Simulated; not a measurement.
# CO on a two-dimensional sheet of WSe₂ of the 1H type: a probe moved over the surface at fixed height, part 2 of 4

A grid of calculations on CO on a two-dimensional sheet of WSe₂ of the 1H type (12 atoms of substrate and one adsorbate in a 2 × 2 cell), to see where the energy is lowest and how it rises around there.

DFT PBE+D3(BJ), scalar-relativistic, plane waves, PAW. Earlier steps stand in the parts before.

### 5 Grid point (4/6, 2/6) of the map's two axes

The input, input.yaml:

```yaml
crystal:
  lattice:
    - [6.5715067598, 1.0e-10, 0.0]
    - [-3.28575338, 5.6910917951, 0.0]
    - [0.0, 0.0, 22.518709376]
  atoms:
    - { symbol: W, position: [0.0, 0.0, 0.2524280852] }
    - { symbol: W, position: [0.0, 0.5, 0.2524280852] }
    - { symbol: W, position: [0.5, 0.0, 0.2524280852] }
    - { symbol: W, position: [0.5, 0.5, 0.2524280852] }
    - { symbol: Se, position: [0.1666666667, 0.3333333333, 0.3272260969] }
    - { symbol: Se, position: [0.1666666667, 0.8333333333, 0.3272260969] }
    - { symbol: Se, position: [0.6666666667, 0.3333333333, 0.3272260969] }
    - { symbol: Se, position: [0.6666666667, 0.8333333333, 0.3272260969] }
    - { symbol: Se, position: [0.1666666667, 0.3333333333, 0.1776300734] }
    - { symbol: Se, position: [0.1666666667, 0.8333333333, 0.1776300734] }
    - { symbol: Se, position: [0.6666666667, 0.3333333333, 0.1776300734] }
    - { symbol: Se, position: [0.6666666667, 0.8333333333, 0.1776300734] }
    - { symbol: O, position: [0.5, 0.5, 0.4915339148] }
    - { symbol: C, position: [0.5, 0.5, 0.5426025609] }
basis:
  ecutwfc: 420
kpoints:
  mp_grid: { grid: [6, 6, 1] }
hamiltonian:
  xc: pbe
  pseudopotentials: { kind: paw, paw: { folder: soft_1 } }
  dispersion: d3bj
scf:
  occupations: { method: gaussian, width: 0.05 }
output:
  forces: true
  eigenvalues: true
efield:
  axis: 3
  dipole_correction: true
  ramp_width: 0.04
```

On the command line:

```sh
dft run input.yaml --threads 2 --pin off --max-ram 6144MiB --backend cpu --events-out ev --progress --plain --runs-dir out
```

The program printed:

```text
Warning: RAYON_NUM_THREADS=2 ignored (pool sized by the plan → 2); use --threads N
[... 11 set-up lines as earlier in the session ...]
Crystal: 14 atoms, lattice volume = 842.178 Å³
Basis set: ecut = 420 eV, 16347 PW (Γ), exchange–correlation on 90×90×320 points (8 copies of the dense FFT grid, shifted against one another)
Bands: 117, of which v1, the nominal top of the filled ones, is band 97 counted from 1 (96 counted from 0)
[... 2 set-up lines as earlier in the session ...]
k-points: 7 of 36 (time reversal used)
[... 11 set-up lines as earlier in the session ...]
SCF iter   1: F=—  HF=-86125.727460 eV  |F-HF|=—  |Δ(HF+E_count)|=         —  Δρ=2.76e-2  dr2=6.76e0  ethr=3.10e-3  p=0.000 e·Å  D=1.51e-6 V/Å  ΔV_dip=-0.00 eV  dr2_dipole=1.84e-3  V_vac-E_F(+/−)=5.62/5.62 eV  ⟨swp⟩=8.0  Hψ=3334  notcnv=0
efield: sawtooth ramp at fractional position 0.8401 (placed from the atoms, in the widest stretch of the axis that holds none; the zero of the levels goes with the place), width 0.0400; the density the first Hamiltonian is built on has a dipole p = 0.000 e·Å; the dipole correction subtracts the counter field D = 1.51e-6 V/Å, which shifts the + side's vacuum level by -0.00 eV against the − side's; the planar-averaged density in the ramp window peaks in size at 9.0e-6 e/Å³
preconditioner: auto → Resta (q_TF=auto, 2.136 Å⁻¹)  ε∞=2.7  [insulator: Δε(μ)=1.594 eV  Ē_g=8.879 eV  σ=0.050 eV  W_gap=1.00  n_scr=134 (ndim 8)  ℏωp=11.4 eV  f_vac=0.648  D(μ)=0.00/eV (n_scr^D=0)  ε∞_Penn≈2.7  vacuum switching on, ρ_ref=5.7e-3 e/Å³]
SCF iter   2: F=—  HF=-86124.152280 eV  |F-HF|=—  |Δ(HF+E_count)|=    1.58e0  Δρ=1.46e-2  dr2=1.39e0  ethr=3.10e-3  p=0.055 e·Å  D=1.18e-2 V/Å  ΔV_dip=-0.27 eV  dr2_dipole=1.02e-2  V_vac-E_F(+/−)=4.51/4.77 eV  ⟨swp⟩=2.3  Hψ=1280  notcnv=0  defer=97
SCF iter   3: F=—  HF=-86123.949484 eV  |F-HF|=—  |Δ(HF+E_count)|=   2.03e-1  Δρ=9.00e-3  dr2=7.29e-1  ethr=7.14e-4  p=-0.097 e·Å  D=-2.09e-2 V/Å  ΔV_dip=0.47 eV  dr2_dipole=2.15e-2  V_vac-E_F(+/−)=4.98/4.51 eV  ⟨swp⟩=2.3  Hψ=1283  notcnv=0  defer=97
SCF iter   4: F=—  HF=-86123.814937 eV  |F-HF|=—  |Δ(HF+E_count)|=   1.35e-1  Δρ=1.90e-3  dr2=5.87e-2  ethr=3.76e-4  p=-0.010 e·Å  D=-2.13e-3 V/Å  ΔV_dip=0.05 eV  dr2_dipole=8.82e-3  V_vac-E_F(+/−)=4.41/4.36 eV  ⟨swp⟩=2.6  Hψ=1295  notcnv=0  defer=95
SCF iter   5: F=—  HF=-86123.819391 eV  |F-HF|=—  |Δ(HF+E_count)|=   4.45e-3  Δρ=1.27e-3  dr2=8.25e-2  ethr=3.02e-5  p=-0.060 e·Å  D=-1.30e-2 V/Å  ΔV_dip=0.29 eV  dr2_dipole=1.80e-2  V_vac-E_F(+/−)=4.50/4.21 eV  ⟨swp⟩=2.3  Hψ=1089  notcnv=0  defer=100
SCF iter   6: F=—  HF=-86123.811872 eV  |F-HF|=—  |Δ(HF+E_count)|=   7.52e-3  Δρ=3.31e-4  dr2=1.28e-3  ethr=3.02e-5  p=-0.027 e·Å  D=-5.70e-3 V/Å  ΔV_dip=0.13 eV  dr2_dipole=7.48e-5  V_vac-E_F(+/−)=4.39/4.26 eV  ⟨swp⟩=2.1  Hψ=950  notcnv=0  defer=100
SCF iter   7: F=—  HF=-86123.812169 eV  |F-HF|=—  |Δ(HF+E_count)|=   2.97e-4  Δρ=2.63e-4  dr2=1.68e-3  ethr=6.59e-7  p=-0.032 e·Å  D=-6.82e-3 V/Å  ΔV_dip=0.15 eV  dr2_dipole=8.73e-5  V_vac-E_F(+/−)=4.38/4.23 eV  ⟨swp⟩=3.0  Hψ=1321  notcnv=0  defer=99
SCF iter   8: F=—  HF=-86123.812011 eV  |F-HF|=—  |Δ(HF+E_count)|=   1.58e-4  Δρ=5.98e-5  dr2=5.39e-5  ethr=6.59e-7  p=-0.029 e·Å  D=-6.33e-3 V/Å  ΔV_dip=0.14 eV  dr2_dipole=2.12e-6  V_vac-E_F(+/−)=4.38/4.24 eV  ⟨swp⟩=2.0  Hψ=933  notcnv=0  defer=99
SCF iter   9: F=—  HF=-86123.811763 eV  |F-HF|=—  |Δ(HF+E_count)|=   2.48e-4  Δρ=1.57e-5  dr2=2.30e-6  ethr=2.78e-8  p=-0.029 e·Å  D=-6.21e-3 V/Å  ΔV_dip=0.14 eV  dr2_dipole=1.56e-8  V_vac-E_F(+/−)=4.37/4.23 eV  ⟨swp⟩=2.6  Hψ=1020  notcnv=0  defer=99
SCF iter  10: F=—  HF=-86123.811764 eV  |F-HF|=—  |Δ(HF+E_count)|=   9.98e-7  Δρ=9.04e-6  dr2=1.86e-6  ethr=1.18e-9  p=-0.029 e·Å  D=-6.16e-3 V/Å  ΔV_dip=0.14 eV  dr2_dipole=1.57e-9  V_vac-E_F(+/−)=4.37/4.23 eV  ⟨swp⟩=3.0  Hψ=1174  notcnv=0  defer=99
SCF iter  11: F=—  HF=-86123.811764 eV  |F-HF|=—  |Δ(HF+E_count)|=   2.26e-7  Δρ=1.02e-5  dr2=2.75e-6  ethr=9.61e-10  p=-0.029 e·Å  D=-6.15e-3 V/Å  ΔV_dip=0.14 eV  dr2_dipole=5.27e-9  V_vac-E_F(+/−)=4.37/4.23 eV  ⟨swp⟩=2.0  Hψ=960  notcnv=0  defer=99
SCF iter  12: F=—  HF=-86123.811764 eV  |F-HF|=—  |Δ(HF+E_count)|=   2.36e-7  Δρ=3.34e-6  dr2=2.31e-7  ethr=9.61e-10  p=-0.029 e·Å  D=-6.15e-3 V/Å  ΔV_dip=0.14 eV  dr2_dipole=5.44e-9  V_vac-E_F(+/−)=4.37/4.23 eV  ⟨swp⟩=2.0  Hψ=926  notcnv=0  defer=99
SCF iter  13: F=-86123.811764 eV  HF=-86123.811764 eV  |F-HF|=1.03e-8  |Δ(HF+E_count)|=   2.31e-8  Δρ=6.94e-7  dr2=8.43e-9  ethr=5.15e-11  p=-0.029 e·Å  D=-6.14e-3 V/Å  ΔV_dip=0.14 eV  dr2_dipole=7.71e-11  V_vac-E_F(+/−)=4.37/4.23 eV  ⟨swp⟩=14.9  Hψ=3866  notcnv=0
SCF 1 converged in 13 iterations: F = -86123.811764 eV  dr2 = 8.43e-9
SCF converged after 13 iterations
Free energy (F): -86123.811764 eV
Harris-Foulkes:  -86123.811764 eV  (|F-HF|=1.03e-8)
Internal energy: -86123.811764 eV  (E = F + TS)
E sigma→0 (E₀):  -86123.811764 eV
Fermi energy:    0.998436 eV
Dipole field:    D = -0.006131 V/Å  (p = -0.028535 e·Å, saw-weighted, corrected)
Work function:   Φ+ = 4.3701 eV   Φ− = 4.2320 eV
Levels:          The Fermi level and band energies are counted from a zero that moves with the ramp; work functions are not
--- Per-component energies (eV) ---
  E_band       = -5759.708882
  E_kinetic    = 2819.766674
  E_local      = -203090.521656  (includes V_loc(G=0)·N_el)
  E_nonlocal   = -2856.333476
  E_hartree    = 100682.746323
  E_xc         = -1867.728121
  E_vxc        = -1794.358654  (∫ρ·V_xc dr)
  E_paw        = -51612.126351  (= ΣΔE_a)
  E_vpaw       = -2201.224329  (= ΣTr[D̂ρ^β])
  E_aug_tail   = -0.001707  (compensation charges beyond the density's cutoff)
  E_efield     = 0.000087  (sawtooth field / dipole correction)
  E_vefield    = -2.525822  (∫n·V_field dr)
  E_ewald      = 69804.521482
  E_disp       = -4.135019  (pairwise vdW)
  E_smearing   = -0.000000  (= −TS)
  E_closure    = 0.000000  (closes the sum)
  Σ components = -86123.811764   (vs F -86123.811764, Δ=0.00e0)
--- Forces (eV/Å), atoms counted from 1 ---
  atom   1  W     -0.00155298     0.00089661     0.00086992
  atom   2  W      0.00000000    -0.00179323     0.00086992
  atom   3  W      0.00155298     0.00089661     0.00086992
  atom   4  W      0.00000000     0.00000000     0.00950824
  atom   5  Se     0.00056308     0.00032509     0.01364107
  atom   6  Se    -0.00000000    -0.00000000     0.01003807
  atom   7  Se    -0.00056308     0.00032509     0.01364107
  atom   8  Se     0.00000000    -0.00065019     0.01364107
  atom   9  Se     0.00005310     0.00003066    -0.00298800
  atom  10  Se    -0.00000000    -0.00000000    -0.00202286
  atom  11  Se    -0.00005310     0.00003066    -0.00298800
  atom  12  Se     0.00000000    -0.00006132    -0.00298800
  atom  13  O      0.00000000     0.00000000     1.51642217
  atom  14  C      0.00000000     0.00000000    -1.56849656
  max |Σ_I F_I| component: 1.80e-5 eV/Å
--- Band table (eV; the first three rows and the last of 7) ---
  k-point 0: bands = ["-73.8137", "-73.8037", "-73.8032", "-73.8032", "-47.3725", "-47.3725", "-47.3714", "-47.3711", "-47.3711", "-47.3711", "-47.3711", "-47.3701", "-47.3701", "-47.3701", "-47.3667", "-47.3666", "-47.3666", "-47.3663", "-47.3663", "-47.3657", "-47.3418", "-47.3418", "-47.3405", "-47.3403", "-47.3403", "-47.3397", "-47.3396", "-47.3396", "-47.3394", "-47.3389", "-47.3389", "-47.3383", "-47.3383", "-47.3380", "-47.3376", "-47.3376", "-47.3266", "-47.3252", "-47.3239", "-47.3239", "-47.3237", "-47.3222", "-47.3215", "-47.3215", "-38.1682", "-38.1682", "-38.1681", "-38.0710", "-38.0227", "-38.0221", "-38.0221", "-37.9887", "-37.9887", "-37.9884", "-37.9333", "-37.9333", "-23.8584", "-14.6395", "-13.3996", "-12.6212", "-12.6202", "-12.6202", "-12.4122", "-12.4111", "-12.4111", "-8.9740", "-6.4900", "-6.4900", "-6.2016", "-6.2016", "-6.2014", "-6.0713", "-4.9856", "-4.9856", "-4.9842", "-4.0315", "-4.0292", "-4.0292", "-3.8998", "-2.7889", "-2.7889", "-2.7887", "-2.1266", "-2.1266", "-2.0856", "-2.0403", "-2.0381", "-2.0381", "-0.9960", "-0.9960", "-0.8452", "-0.8446", "-0.8446", "-0.6992", "-0.6992", "-0.6990", "-0.2500", "2.6507", "2.6507", "2.6508", "2.9649", "2.9649", "2.9767", "3.0135", "3.0135", "3.1638", "3.1638", "3.3159", "3.3159", "3.8891", "3.8891", "3.8936", "4.3308", "4.5864", "4.5864", "4.5865", "4.6014"]
  k-point 1: bands = ["-73.8130", "-73.8042", "-73.8035", "-73.8032", "-47.3724", "-47.3723", "-47.3713", "-47.3711", "-47.3710", "-47.3709", "-47.3708", "-47.3702", "-47.3699", "-47.3699", "-47.3669", "-47.3669", "-47.3668", "-47.3666", "-47.3666", "-47.3660", "-47.3418", "-47.3417", "-47.3405", "-47.3403", "-47.3402", "-47.3397", "-47.3397", "-47.3395", "-47.3392", "-47.3390", "-47.3390", "-47.3384", "-47.3383", "-47.3380", "-47.3378", "-47.3377", "-47.3265", "-47.3251", "-47.3240", "-47.3239", "-47.3236", "-47.3222", "-47.3216", "-47.3215", "-38.1596", "-38.1596", "-38.1528", "-38.0677", "-38.0256", "-38.0224", "-38.0221", "-37.9975", "-37.9973", "-37.9849", "-37.9494", "-37.9370", "-23.8584", "-14.5344", "-13.3459", "-12.8059", "-12.6312", "-12.6305", "-12.4950", "-12.4103", "-12.4096", "-8.9739", "-6.4910", "-6.4903", "-6.0357", "-6.0355", "-5.9361", "-5.9352", "-4.9433", "-4.9425", "-4.7734", "-4.0728", "-4.0015", "-3.9994", "-3.8977", "-2.9044", "-2.9042", "-2.7018", "-2.4444", "-2.3041", "-2.0242", "-1.9940", "-1.9906", "-1.9894", "-1.5515", "-1.5512", "-1.1751", "-0.9944", "-0.9826", "-0.7687", "-0.4263", "-0.4262", "-0.2744", "2.5717", "2.5725", "2.5785", "2.6979", "2.8543", "2.9208", "2.9633", "2.9688", "2.9877", "3.0134", "3.1800", "3.3445", "3.7700", "3.9311", "3.9320", "4.2798", "4.2812", "4.5466", "4.5867", "4.9015"]
  k-point 2: bands = ["-73.8111", "-73.8060", "-73.8035", "-73.8032", "-47.3722", "-47.3718", "-47.3712", "-47.3711", "-47.3706", "-47.3703", "-47.3702", "-47.3700", "-47.3694", "-47.3692", "-47.3677", "-47.3674", "-47.3673", "-47.3672", "-47.3672", "-47.3665", "-47.3418", "-47.3417", "-47.3403", "-47.3403", "-47.3399", "-47.3398", "-47.3396", "-47.3394", "-47.3391", "-47.3390", "-47.3389", "-47.3386", "-47.3383", "-47.3381", "-47.3381", "-47.3377", "-47.3263", "-47.3250", "-47.3243", "-47.3239", "-47.3234", "-47.3224", "-47.3218", "-47.3215", "-38.1388", "-38.1387", "-38.1104", "-38.0588", "-38.0345", "-38.0225", "-38.0221", "-38.0189", "-38.0186", "-37.9930", "-37.9748", "-37.9472", "-23.8584", "-14.2329", "-13.2557", "-13.1923", "-12.7064", "-12.6515", "-12.6509", "-12.4073", "-12.4066", "-8.9737", "-6.4927", "-6.4907", "-5.6231", "-5.6225", "-5.5582", "-5.2971", "-4.8423", "-4.8418", "-4.2701", "-4.2112", "-3.9340", "-3.9291", "-3.8918", "-3.2109", "-3.1582", "-3.1571", "-2.8095", "-2.5066", "-2.5064", "-2.4490", "-1.8664", "-1.8648", "-1.8380", "-1.7413", "-1.5935", "-1.1639", "-1.0859", "-0.9942", "-0.4326", "-0.3433", "-0.3433", "2.2533", "2.3022", "2.3527", "2.3552", "2.4987", "2.7263", "2.8744", "2.9308", "2.9777", "3.0189", "3.0301", "3.3705", "3.3736", "3.4124", "3.7461", "4.4096", "4.5668", "4.5692", "5.0024", "5.3214"]
  k-point 6: bands = ["-73.8076", "-73.8071", "-73.8071", "-73.8021", "-47.3719", "-47.3718", "-47.3709", "-47.3708", "-47.3707", "-47.3700", "-47.3693", "-47.3687", "-47.3687", "-47.3686", "-47.3685", "-47.3684", "-47.3681", "-47.3677", "-47.3677", "-47.3675", "-47.3418", "-47.3417", "-47.3403", "-47.3399", "-47.3398", "-47.3398", "-47.3396", "-47.3394", "-47.3392", "-47.3391", "-47.3387", "-47.3387", "-47.3386", "-47.3381", "-47.3381", "-47.3379", "-47.3262", "-47.3247", "-47.3247", "-47.3240", "-47.3230", "-47.3224", "-47.3224", "-47.3214", "-38.1098", "-38.0842", "-38.0704", "-38.0703", "-38.0701", "-38.0410", "-38.0404", "-38.0404", "-38.0162", "-37.9792", "-37.9792", "-37.9791", "-23.8583", "-13.5324", "-13.5316", "-13.5313", "-12.8388", "-12.8379", "-12.8376", "-12.3219", "-12.2331", "-8.9735", "-6.4925", "-6.4924", "-5.2295", "-5.1092", "-4.8134", "-4.8128", "-4.8113", "-4.3416", "-4.3416", "-4.3409", "-4.2114", "-3.8953", "-3.5721", "-3.5346", "-3.5340", "-3.5307", "-3.1589", "-3.0138", "-3.0130", "-3.0110", "-2.2307", "-1.8163", "-1.8162", "-1.8158", "-1.1659", "-1.1651", "-1.1638", "-0.6266", "-0.6262", "-0.6261", "0.1732", "1.8246", "1.8249", "1.8319", "1.8449", "2.6472", "2.6478", "2.6517", "2.7629", "2.7651", "2.7743", "2.9173", "2.9462", "2.9781", "3.7010", "4.3943", "4.3945", "4.4044", "5.1733", "5.7845", "5.7893"]
```

Wall time 13 s (2 threads of AMD EPYC 9R45 (Zen 5), shared host); peak memory 1.7 GiB.

This gives gap on the mesh 1.65 eV; ionisation potential 5.20 eV (top face), 5.06 eV (bottom face); electron affinity 3.54 eV (top face), 3.41 eV (bottom face); dipole along +c -0.029 e·Å per cell.

### 6 Grid point (0/6, 1/6) of the map's two axes

Changes to input.yaml since step 5:

```diff
@@ -18,4 +18,4 @@
     - { symbol: Se, position: [0.6666666667, 0.8333333333, 0.1776300734] }
-    - { symbol: O, position: [0.5, 0.5, 0.4915339148] }
-    - { symbol: C, position: [0.5, 0.5, 0.5426025609] }
+    - { symbol: O, position: [0.1666666667, 0.4166666667, 0.4915339148] }
+    - { symbol: C, position: [0.1666666667, 0.4166666667, 0.5426025609] }
 basis:
```

On the command line:

```sh
dft run input.yaml --threads 2 --pin off --max-ram 6144MiB --backend cpu --events-out ev --progress --plain --runs-dir out
```

The program printed (excerpt; [...] marks lines left out):

```text
Warning: RAYON_NUM_THREADS=2 ignored (pool sized by the plan → 2); use --threads N
[...]
[... 5 set-up lines as earlier in the session ...]
[...]
  atom   1  W      0.00042090     0.00498508    -0.00090201
  atom   2  W      0.00479040    -0.00263843     0.00412084
  atom   3  W      0.00000242    -0.00041606     0.00298938
  atom   4  W     -0.00441622    -0.00290671     0.00139386
  atom   5  Se     0.00207862    -0.00398806    -0.00203246
  atom   6  Se     0.00034674    -0.00033133     0.01210167
  atom   7  Se     0.00039098     0.00021534     0.01132861
  atom   8  Se    -0.00044761     0.00008041     0.01124219
[...]
--- Band table (eV; the first three rows and the last of 20) ---
[...]
```

It took 39 s on 2 threads of AMD EPYC 9R45 (Zen 5), shared host; peak memory 2.2 GiB.

Read from this run: gap on the mesh 1.65 eV; ionisation potential 5.18 eV (top face), 5.06 eV (bottom face); electron affinity 3.53 eV (top face), 3.41 eV (bottom face); dipole along +c -0.026 e·Å per cell.

### 7 Grid point (1/6, 2/6) of the map's two axes

Changes to input.yaml since step 6:

```diff
@@ -18,4 +18,4 @@
     - { symbol: Se, position: [0.6666666667, 0.8333333333, 0.1776300734] }
-    - { symbol: O, position: [0.1666666667, 0.4166666667, 0.4915339148] }
-    - { symbol: C, position: [0.1666666667, 0.4166666667, 0.5426025609] }
+    - { symbol: O, position: [0.25, 0.5, 0.4915339148] }
+    - { symbol: C, position: [0.25, 0.5, 0.5426025609] }
 basis:
```

On the command line:

```sh
dft run input.yaml --threads 2 --pin off --max-ram 6144MiB --backend cpu --events-out ev --progress --plain --runs-dir out
```

The program printed (excerpt; [...] marks lines left out):

```text
[...]
SCF converged after 13 iterations
Free energy (F): -86123.807762 eV
[...]
E sigma→0 (E₀):  -86123.807762 eV
Fermi energy:    1.001382 eV
Dipole field:    D = -0.005814 V/Å  (p = -0.027061 e·Å, saw-weighted, corrected)
Work function:   Φ+ = 4.3634 eV   Φ− = 4.2324 eV
Levels:          The Fermi level and band energies are counted from a zero that moves with the ramp; work functions are not
[...]
  atom   2  W      0.00399809    -0.00180905     0.00418403
  atom   3  W      0.00000000    -0.00106416     0.00324904
  atom   4  W     -0.00399809    -0.00180905     0.00418403
  atom   5  Se     0.00000000    -0.00546293     0.00389061
  atom   6  Se     0.00043587    -0.00007280     0.01255727
  atom   7  Se    -0.00000000     0.00044586     0.01063532
  atom   8  Se    -0.00043587    -0.00007280     0.01255727
[...]
--- Band table (eV; the first three rows and the last of 13) ---
[...]
```

It took 25 s on 2 threads of AMD EPYC 9R45 (Zen 5), shared host; peak memory 2 GiB.

This gives gap on the mesh 1.65 eV; ionisation potential 5.19 eV (top face), 5.06 eV (bottom face); electron affinity 3.54 eV (top face), 3.41 eV (bottom face); dipole along +c -0.027 e·Å per cell.

### 8 Point (2/6, 1/6) of the map's two axes

Changes to input.yaml since step 7:

```diff
@@ -18,4 +18,4 @@
     - { symbol: Se, position: [0.6666666667, 0.8333333333, 0.1776300734] }
-    - { symbol: O, position: [0.25, 0.5, 0.4915339148] }
-    - { symbol: C, position: [0.25, 0.5, 0.5426025609] }
+    - { symbol: O, position: [0.3333333333, 0.4166666667, 0.4915339148] }
+    - { symbol: C, position: [0.3333333333, 0.4166666667, 0.5426025609] }
 basis:
```

On the command line:

```sh
dft run input.yaml --threads 2 --pin off --max-ram 6144MiB --backend cpu --events-out ev --progress --plain --runs-dir out
```

The program printed (excerpt; [...] marks lines left out):

```text
[...]
SCF converged after 13 iterations
Free energy (F): -86123.808061 eV
[...]
E sigma→0 (E₀):  -86123.808061 eV
Fermi energy:    1.001019 eV
Dipole field:    D = -0.005863 V/Å  (p = -0.027289 e·Å, saw-weighted, corrected)
Work function:   Φ+ = 4.3643 eV   Φ− = 4.2323 eV
Levels:          The Fermi level and band energies are counted from a zero that moves with the ramp; work functions are not
[...]
  atom   2  W      0.00297178    -0.00278360    -0.00002998
  atom   3  W      0.00009091     0.00005248     0.00267802
  atom   4  W     -0.00372764    -0.00215216     0.00704055
  atom   5  Se    -0.00383791    -0.00221582     0.00420284
  atom   6  Se     0.00038733     0.00022363     0.01062266
  atom   7  Se    -0.00097937     0.00036328     0.01287036
  atom   8  Se    -0.00017507    -0.00102980     0.01287036
[...]
--- Band table (eV; the first three rows and the last of 13) ---
[...]
```

It took 25 s on 2 threads of AMD EPYC 9R45 (Zen 5), shared host; peak memory 2 GiB.

Read from this run: gap on the mesh 1.65 eV; ionisation potential 5.19 eV (top face), 5.06 eV (bottom face); electron affinity 3.54 eV (top face), 3.41 eV (bottom face); dipole along +c -0.027 e·Å per cell.

(Part 2 of 4 ends here.)
